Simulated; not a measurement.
# Two structures of Ti3Ag: comparison of enthalpies under pressure in Python

The task is a comparison of enthalpies under pressure, for two structures of Ti3Ag.

Computed with the Python package of the program. Level of theory: DFT LDA, plane waves, PAW.

## Step 1: The system

Ti3Ag Pm-3m: Symmetry: Pm-3m, No. 221, cubic system. The conventional cell has a = 4.470 Å, b = 4.470 Å, c = 4.470 Å, α = 90.00°, β = 90.00°, γ = 90.00°. Around Ag (site symmetry m-3m) lie 6 Ti at 2.23 Å. Ti (site symmetry 4/mmm) is surrounded by 2 Ag at 2.23 Å.

The script holds or builds the structure itself.

## Step 2: The script

File ti3ag_transition.py:

```python
"""Pressure at which two phases of Ti3Ag cross."""

import dft as az
import numpy as np


def reo3(A, B, a):
    return (
        az.Lattice.cubic(a)
        .space_group(221)
        .atom(A, [0, 0, 0])
        .atom(B, [0.5, 0, 0])
    )


def cu3au(A, B, a):
    return (
        az.Lattice.cubic(a)
        .space_group(221)
        .atom(A, [0, 0, 0])
        .atom(B, [0, 0.5, 0.5])
    )


def compute(name, crystal, pressure=0.0):
    calc = crystal.calculation()
    calc = calc.functional("lda").basis(510)
    calc = calc.kpoints(spacing=0.3).occupations("fermi_dirac", width=0.1)
    calc = calc.relax(force_tolerance=0.01, max_steps=60, cell=True, pressure=pressure)
    return calc.run()


def volume_per_atom(outcome):
    return abs(np.linalg.det(outcome.lattice.cell_ang)) / len(outcome.lattice.sites)


def main() -> None:
    phases = {}
    phases["ReO3"] = reo3("Ag", "Ti", 4.47)
    phases["Cu3Au"] = cu3au("Ag", "Ti", 4.1)

    # enthalpy per atom at each pressure
    pressures = [0, 5, 10, 20]
    enthalpy, volume = {name: [] for name in phases}, {name: [] for name in phases}
    for p in pressures:
        for name, crystal in phases.items():
            o = compute(name, crystal, pressure=p)
            volume[name].append(volume_per_atom(o))
            enthalpy[name].append(o.report["energy_sigma0_ev"] / len(o.lattice.sites) + p * volume[name][-1] / 160.21766)
    gap = np.array(enthalpy["Cu3Au"]) - np.array(enthalpy["ReO3"])
    rows = [(p, va, vb, 1000 * d) for p, va, vb, d in zip(pressures, volume["ReO3"], volume["Cu3Au"], gap)]
    print("| P (GPa) | V ReO3 (A^3/atom) | V Cu3Au (A^3/atom) | H(Cu3Au) - H(ReO3) (meV/atom) |")
    print("| --- | --- | --- | --- |")
    for row in rows:
        print(f"| {row[0]:d} | {row[1]:.3f} | {row[2]:.3f} | {row[3]:+.1f} |")
    crossings = [p0 - g0 * (p1 - p0) / (g1 - g0) for p0, p1, g0, g1 in zip(pressures, pressures[1:], gap, gap[1:]) if g0 * g1 < 0]
    print("crossing near", [round(float(p), 1) for p in crossings], "GPa") if crossings else print("no crossing in this range")


if __name__ == "__main__":
    main()
```

## Step 3: Running it

The run is started by

```console
$ python ti3ag_transition.py
```

The program printed:

```text
| P (GPa) | V ReO3 (A^3/atom) | V Cu3Au (A^3/atom) | H(Cu3Au) - H(ReO3) (meV/atom) |
| --- | --- | --- | --- |
| 0 | 28.502 | 15.887 | -1873.3 |
| 5 | 26.576 | 15.352 | -2241.5 |
| 10 | 25.175 | 14.892 | -2574.9 |
| 20 | 23.143 | 14.144 | -3171.7 |
no crossing in this range
```

Run time: 93 s. Hardware: 1 thread of Arm Neoverse V2, shared host; peak memory 0.47 GiB.

Lines on the test bed's own set-up are left out of the output.

## Step 4: The runs side by side

The 8 runs, in the order started:

```
run  pressure asked (GPa)  energy from run 2 (meV/atom)  final volume (Å³/atom)  pressure (GPa)  SCF cycles in all  CPU time (s)
  1                     0                       1873.34                   28.50            0.00                 39            12
  2                     0                          0.00                   15.89           -0.04                 34            12
  3                     5                       1898.28                   26.58            5.03                 32            10
  4                     5                          7.08                   15.35            4.96                 32            12
  5                    10                       1960.77                   25.17           10.00                 31           9.9
  6                    10                         27.65                   14.89           10.01                 32            12
  7                    20                       2144.01                   23.14           20.00                 28           9.2
  8                    20                         95.66                   14.14           20.01                 38            14
```

Energies are extrapolated to zero smearing width, as in the script. 

Enthalpy H = E + pV of the second structure less the first:

```
pressure (GPa)  ΔH (meV/atom)
             0        -1873.3
             5        -2241.5
            10        -2574.9
            20        -3171.7
```

## Step 5: The relaxation of run 3, step by step

Step by step:

| step | E - E(step 1) (eV/cell) | largest force component (eV/Å) | pressure (GPa) | volume (Å³) |
| --- | --- | --- | --- | --- |
| 1 | 0.0000 | 0.0000 | 25.21 | 89.31 |
| 2 | -1.3310 | 0.0000 | 7.78 | 103.02 |
| 3 | -1.4382 | 0.0000 | 5.58 | 105.61 |
| 4 | -1.4613 | 0.0000 | 5.03 | 106.30 |
| 5 | -1.4621 | 0.0000 | 5.03 | 106.30 |

Step 1 is the start. Step 5 repeats the geometry before it on a plane-wave basis chosen anew for that cell, so its energy need not be comparable with the rows above.

«Before» is this run's own start.

|  | before | after | change |
| --- | --- | --- | --- |
| a (Å) | 4.470 | 4.737 | +6.0 % |
| b (Å) | 4.470 | 4.737 | +6.0 % |
| c (Å) | 4.470 | 4.737 | +6.0 % |
| volume (Å³/atom) | 22.33 | 26.58 | +19.0 % |
| shortest distance (Å) | 2.235 | 2.369 | +6.0 % |
| space group (0.01 Å) | Pm-3m | Pm-3m | same |

Forces and stress were held to the start's 48 operations: a distortion of lower symmetry was not tested.

Under a set pressure the enthalpy E + pV is minimised, so E itself may rise.

## Step 6: How the relaxation of run 7 went

Relaxation path:

| step | energy from step 1 (eV/cell) | largest force component (eV/Å) | pressure (GPa) | volume (Å³) |
| --- | --- | --- | --- | --- |
| 1 | 0.0000 | 0.0000 | 25.21 | 89.31 |
| 2 | -0.5777 | 0.0000 | 18.56 | 93.57 |
| 3 | -0.4630 | 0.0000 | 19.94 | 92.61 |
| 4 | -0.4579 | 0.0000 | 20.00 | 92.57 |
| 5 | -0.4581 | 0.0000 | 20.00 | 92.57 |

Step 1 is the start. Step 5 repeats the geometry before it on a plane-wave basis chosen anew for that cell, so its energy need not be comparable with the rows above.

«Before» is this run's own start.

|  | before | after | change |
| --- | --- | --- | --- |
| a (Å) | 4.470 | 4.524 | +1.2 % |
| b (Å) | 4.470 | 4.524 | +1.2 % |
| c (Å) | 4.470 | 4.524 | +1.2 % |
| volume (Å³/atom) | 22.33 | 23.14 | +3.6 % |
| shortest distance (Å) | 2.235 | 2.262 | +1.2 % |
| space group (0.01 Å) | Pm-3m | Pm-3m | same |

Forces and stress were held to the start's 48 operations: a distortion of lower symmetry was not tested.

Under a set pressure the enthalpy E + pV is minimised, so E itself may rise.

## Step 7: Results

| quantity | value |
| --- | --- |
| runs compared | 8 |
| crossing of the enthalpies | none in the range |

**Reading.** The second structure (Pm-3m) stays lower over the whole range, and pressure widens its lead. In run 3, the volume grew by 19.0 % over 3 moves under the 5 GPa asked, and the space group stayed Pm-3m. In run 7, over 3 moves the cell grew by 3.6 % in volume under the 20 GPa asked, and the space group stayed Pm-3m. At a fixed pressure a relaxation lowers the enthalpy F + PV, while F alone can rise. For the metals among these cells the mesh is coarse, so their volumes and pressures are rough. Only these two structures are compared, at zero temperature and with their symmetry kept; either may be hypothetical, and another phase may be lower than both. Differences under about 40 meV an atom lie within the error of mesh and functional. The cells are prototypes set up for this calculation and needn't exist.
